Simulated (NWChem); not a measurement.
System: CH₃F₃Si; SMILES C[Si](F)(F)F

```xyz
8

C      0.0000     0.0000     1.8333
Si     0.0000     0.0000    -0.0110
F     -0.8393    -1.2483    -0.6139
F      1.5007    -0.1027    -0.6139
F     -0.6614     1.3510    -0.6139
H     -1.0349     0.0742     2.2217
H      0.5817     0.8591     2.2217
H      0.4532    -0.9333     2.2217
```
Atoms are numbered in this order, from 1.

Computed with NWChem. Pople sets run with spherical d functions. Structure relaxed at the PBE-D3(BJ)/def2-SVP level. Atomic charges in e: unrestrained fits to the electrostatic potential beside Mulliken populations; buried atoms are poorly determined by the fit.

For level Hartree-Fock/6-31G*:

- ESP C1 = -0.65
- Mulliken C1 = -0.84
- ESP Si2 = 1.37
- Mulliken Si2 = 1.76
- Mulliken F3 = -0.52
- Mulliken F4 = -0.52
- Mulliken F5 = -0.52

**Question.** Estimate the same quantities for level B3LYP/def2-SVP.

**Answer.** The ESP C1 is -0.55. The Mulliken C1 is -0.30 and the ESP Si2 is 1.19. The Mulliken Si2 is 1.07. The Mulliken F3 is -0.33. The Mulliken F4 is -0.33 and the Mulliken F5 is -0.33.
